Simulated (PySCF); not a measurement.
# BPH5Br (SMILES [PH3+][BH2-]Br): MP2/6-311G(d,p)

What is the vertical singlet–triplet gap of BPH5Br at MP2/6-311G**? The job is set up through a Python script.

Program for the calculation: PySCF 2.14.0.

## (1) The system as given

BPH5Br has 8 atoms, charge 0, and is taken as a singlet. As SMILES, `[PH3+][BH2-]Br`. Geometry: relaxed at GFN2-xTB.

Bond lengths: P1–B2 1.920 Å, B2–Br3 2.002 Å, P1–H4 1.396 Å, P1–H5 1.379 Å, P1–H6 1.379 Å, B2–H7 1.185 Å, B2–H8 1.185 Å. Some angles: P1–B2–Br3 93.3°, P1–B2–H7 110.4°, P1–B2–H8 110.4°, Br3–B2–H7 112.1°, Br3–B2–H8 112.0°, B2–P1–H4 128.0°, B2–P1–H5 114.2°, B2–P1–H6 114.2°, H7–B2–H8 116.2°, H4–P1–H5 98.5°.

## (2) A single-point energy at MP2/6-311G(d,p)

File start.xyz:

```xyz
8
BBrH5P
P     -0.552170     0.571140    -0.291530
B      0.510210    -0.968900     0.139050
Br     1.674030     0.046830     1.412150
H     -1.633520     0.650290    -1.171600
H      0.174060     1.643130    -0.765050
H     -1.133950     1.179170     0.800510
H     -0.148120    -1.784690     0.690780
H      1.109460    -1.336970    -0.814320
```

File run.py:

```python
from pyscf import gto, scf, mp

molecule = gto.Mole()
molecule.atom = 'start.xyz'
molecule.basis = '6-311g**'
molecule.spin = 0
molecule.verbose = 4
molecule.max_memory = 1860
molecule.build()

calc0 = scf.RHF(molecule)
calc0.conv_tol = 1e-10
calc0.kernel()
if not calc0.converged:
    calc0 = calc0.newton().run(calc0.mo_coeff, calc0.mo_occ)

pt = mp.MP2(calc0, frozen=15).run()
e_final = pt.e_tot
print(f'total energy: {e_final:.8f} hartree')
```

Command:

```sh
OMP_NUM_THREADS=1 python run.py
```

The program printed:

```text
PySCF version 2.14.0

[... 64 lines left out ...]
converged SCF energy = -2940.72075629809
[... 1 line left out ...]
******** <class 'pyscf.mp.mp2.RMP2'> ********
nocc = 15, nmo = 103
frozen orbitals 15
E(RMP2) = -2941.24533180145  E_corr = -0.524575503357747
E(SCS-RMP2) = -2941.2293643949  E_corr = -0.508608096811591
E_corr(same-spin) = -0.13947981602043
E_corr(oppo-spin) = -0.385095687337318
total energy: -2941.24533180 hartree
```

Run time: 4.8 s. Hardware: 1 thread of Arm Neoverse V1, shared host; peak memory 0.38 GiB.

## (3) The triplet at the same level

File mol.xyz:

```xyz
8
BBrH5P
P     -0.552170     0.571140    -0.291530
B      0.510210    -0.968900     0.139050
Br     1.674030     0.046830     1.412150
H     -1.633520     0.650290    -1.171600
H      0.174060     1.643130    -0.765050
H     -1.133950     1.179170     0.800510
H     -0.148120    -1.784690     0.690780
H      1.109460    -1.336970    -0.814320
```

File run.py:

```python
from pyscf import gto, mp

molecule = gto.M(
    atom='mol.xyz',
    basis='6-311g**',
    spin=2,
    charge=0,
    max_memory=1860,
    verbose=4,
)

calc0 = molecule.UHF()
calc0.conv_tol = 1e-10
calc0.kernel()
if not calc0.converged:
    calc0 = calc0.newton().run(calc0.mo_coeff, calc0.mo_occ)

pt = mp.MP2(calc0, frozen=15).run()
e_final = pt.e_tot
print('E(%s) = %.9f' % ('MP2', e_final))
```

Command:

```sh
OMP_NUM_THREADS=1 python run.py
```

The program printed:

```text
PySCF version 2.14.0

[... 43 lines left out ...]
WARN: HOMO 0.0723588660551169 >= LUMO -0.316524793187171
[... 5 lines left out ...]
WARN: HOMO -0.143642662877829 >= LUMO -0.163867062483913
[... 5 lines left out ...]
WARN: HOMO -0.107340541553879 >= LUMO -0.117757881981222
[... 86 lines left out ...]
converged SCF energy = -2940.48067257113  <S^2> = 2.0187661  2S+1 = 3.0124848
[... 1 line left out ...]
******** <class 'pyscf.mp.ump2.UMP2'> ********
nocc = (np.int64(16), np.int64(14)), nmo = (103, 103)
frozen orbitals 15
E(UMP2) = -2941.00188596745  E_corr = -0.521213396314401
E(SCS-UMP2) = -2940.98379769462  E_corr = -0.503125123492502
E_corr(same-spin) = -0.141151098559361
E_corr(oppo-spin) = -0.38006229775504
E(MP2) = -2941.001885967
```

Run time: 11 s. Hardware: 1 thread of Arm Neoverse V1, shared host; peak memory 0.41 GiB.

## (4) Outcome

Level: MP2/6-311G**, 15 core orbitals frozen.

```
                                                           quantity           value
                                              singlet: total energy  -2941.24533 Eh
                      singlet: dipole moment (Hartree–Fock density)          5.35 D
                       singlet: HOMO energy (Hartree–Fock orbitals)       -10.18 eV
                       singlet: LUMO energy (Hartree–Fock orbitals)         3.02 eV
                     singlet: HOMO–LUMO gap (Hartree–Fock orbitals)        13.20 eV
              singlet: correlation energy (15 core orbitals frozen)      -524.6 mEh
                                              triplet: total energy  -2941.00189 Eh
                      triplet: dipole moment (Hartree–Fock density)          2.54 D
triplet: HOMO energy (Hartree–Fock orbitals) (highest over α and β)        -3.11 eV
 triplet: LUMO energy (Hartree–Fock orbitals) (lowest over α and β)        -2.43 eV
              triplet: correlation energy (15 core orbitals frozen)      -521.2 mEh
                         triplet: ⟨S²⟩ of the reference determinant           2.019
                   vertical energy of the triplet above the singlet        6.624 eV
```

In words: At this shape the triplet lies 6.62 eV (153 kcal/mol) above the singlet. Mulliken charges (singlet) of the mean-field density run from -0.30 on Br3 to +0.61 on P1.
